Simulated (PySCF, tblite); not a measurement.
# C₄H₆GeO₂S: geometry, infrared bands and NMR shifts

What infrared bands and NMR shifts should C₄H₆GeO₂S (`O=CO/C=C1\[CH2][GeH2][S]1`) show?

Computed with tblite 0.8.0 and PySCF 2.14.0, with density-fitted response routines of our own, on a single molecule in the gas phase. Atoms are numbered from 0 throughout.

**1. Starting geometry**

14 atoms, charge 0, multiplicity 1; geometry from: force field or distance geometry start.

Bonds of the start (Å): O0–C1 1.26, C1–O2 1.39, O2–C3 1.41, C3–C4 1.33, C4–C5 1.52, C5–Ge6 1.90, Ge6–S7 2.16, S7–C4 1.83, C1–H8 1.09, C3–H9 1.07, C5–H10 1.11, C5–H11 1.12, Ge6–H12 1.56, Ge6–H13 1.54.

**2. Optimising the geometry with GFN2-xTB**

Job settings and geometry (Å):

```
{"job": {"kind": "relax", "xc": "GFN2-xTB", "basis": "xTB"}, "charge": 0, "multiplicity": 1}
O      3.806900    -0.256000    -1.058200
C      3.287100     0.209300    -0.007700
O      1.918500     0.208700     0.204900
C      1.002500    -0.270200    -0.749200
C     -0.298700    -0.242100    -0.480300
C     -1.132400     0.253300     0.691000
Ge    -2.948700    -0.065800     0.231300
S     -1.768700    -0.764200    -1.433500
H      3.944600     0.596500     0.773800
H      1.341200    -0.691900    -1.676900
H     -0.964100     1.338400     0.848000
H     -0.864100    -0.313700     1.612900
H     -3.592100    -1.227600     1.051100
H     -3.732700     1.224800    -0.094000
```

Launch:

```sh
$ OMP_NUM_THREADS=1 python probes_run.py task.json out
```

One launch serves the whole session: the jobs run in the order shown.

**Question.** This job is followed by: GFN2-xTB harmonic vibrations, gas phase; GIAO PBE0/pcSseg-1 NMR shielding, non-relativistic, gas phase. Predict these results of the whole session: strongest single infrared mode (GFN2-xTB); zero-point energy (GFN2-xTB); 13C shifts against TMS (PBE0/pcSseg-1); 1H shifts against TMS (PBE0/pcSseg-1, means over atoms taken as alike); 17O shifts against H2O (PBE0/pcSseg-1); 73Ge shifts against GeMe4 (PBE0/pcSseg-1); 33S shifts against CS2 (PBE0/pcSseg-1); surface potential, least and greatest.

The runs gave:

| quantity | value |
| --- | --- |
| strongest single infrared mode (GFN2-xTB) | 1781 cm⁻¹, 757 km/mol |
| zero-point energy (GFN2-xTB) | 54.1 kcal/mol |
| 13C shifts against TMS (PBE0/pcSseg-1) | 159.5, 134.8, 134.3, 28.3 ppm |
| 1H shifts against TMS (PBE0/pcSseg-1, means over atoms taken as alike) | 7.94, 7.76, 5.57, 3.23 ppm |
| 17O shifts against H2O (PBE0/pcSseg-1) | 437.0, 252.3 ppm |
| 73Ge shifts against GeMe4 (PBE0/pcSseg-1) | -78 ppm |
| 33S shifts against CS2 (PBE0/pcSseg-1) | -18 ppm |
| surface potential, least and greatest | -1.54 V and 1.68 V |

Relaxing lowered the energy by 1.205 eV in 29 steps; the close pair that moved most is C5–Ge6, from 1.901 to 1.986 Å. No mode is imaginary among the 36: a minimum at this level. The strongest single mode, at 1781 cm⁻¹, moves mainly C1 and O0. Unscaled tight-binding wavenumbers are off by several per cent, some by more. Its intensities can rank the bands wrongly. C1 (ester carbonyl carbon) lies farthest downfield among carbon, at 159.5 ppm; it is a carbonyl in resonance with an O or N lone pair, the region of acids, esters and amides. At PBE0/pcSseg-1: Shielding is most anisotropic at O0 (span 691 ppm, paramagnetic term -502 ppm). By nearest atom (PBE0/pcSseg-1), the HOMO sits on S7 41 %; C3 23 % and the LUMO on Ge6 31 %; S7 23 %. Spin-orbit coupling is left out, which matters for shieldings and couplings at and beside the heavy atoms.

Wall-clock times with 14 atoms in the input: PBE0/pcSseg-1 NMR shielding in PySCF, 77 s, on one thread of Arm Neoverse N1. The hosts were shared with other jobs, which can slow a run.
